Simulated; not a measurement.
# Ionising plutonium step by step, Pu⁴⁸⁺ to Pu⁷¹⁺

One table from this session's results is given with a row withheld; the runs are named, their logs left out.

Program: a radial shooting solver on a logarithmic mesh, Libxc functionals. Level of theory: non-relativistic Kohn-Sham, LB94 model potential, spin-polarised, spherical densities, point nucleus; open shells are filled with parallel spins first. These are calculated values, not measurements, unless marked.

**What is computed**

| Property | Result |
| --- | --- |
| element | plutonium (Z = 94) |
| charges | 48 to 71 |
| first configuration | [Kr] 4d10 |
| last configuration | [Ar] 3d5 |

Outer shells as boxes (Hund's rule):

Pu⁴⁸⁺
```
[Kr] core
4d [↑↓][↑↓][↑↓][↑↓][↑↓]
```

Pu⁷¹⁺
```
[Ar] core
3d [↑ ][↑ ][↑ ][↑ ][↑ ]
```

LB94 adds a gradient term to the LDA potential that gives it a −1/r tail. It is a model potential with no energy functional, so Etot and Exc are not given.

Set-up of the first run:

Input:

```text
Z 94
configuration [Kr] 4d10
relativity non-relativistic
functional lda,pw
model_potential LB94
spin polarised
nucleus point
```

Among the steps run: Pu⁴⁸⁺, [Kr] 4d10.

One table of the session follows, with a row left open; its other results are not shown here.

Radial moments (bohr):

| level | <r> | outermost maximum (interpolated) | 90 % within | nodes |
| --- | --- | --- | --- | --- |
| 2s | 0.06720 | 0.0577 | 0.103 | 1 |
| 2p | 0.05664 | 0.0447 | 0.0913 | 0 |
| 3s | ? | ? | ? | ? |
| 3p | 0.1565 | 0.145 | 0.232 | 1 |
| 3d | 0.1355 | 0.113 | 0.208 | 0 |
| 4s | 0.3298 | 0.324 | 0.465 | 3 |
| 4p | 0.3255 | 0.319 | 0.463 | 2 |
| 4d | 0.3130 | 0.302 | 0.455 | 1 |

Estimate the missing values for 3s.

**Answer.** <r>: 0.1652; outermost maximum (interpolated): 0.155; 90 % within: 0.240; nodes: 2. In the column «<r>» it lies between 3p (0.1565) and 4d (0.3130).

Limits of these values: Relativity is left out here, which matters for elements this heavy. Open shells are spherical and high-spin; term and fine-structure splittings are not resolved.

Time and hardware: 24 timed runs behind this took 0.21 to 0.31 s of wall time each (median 0.27 s), on one thread (processor not recorded).
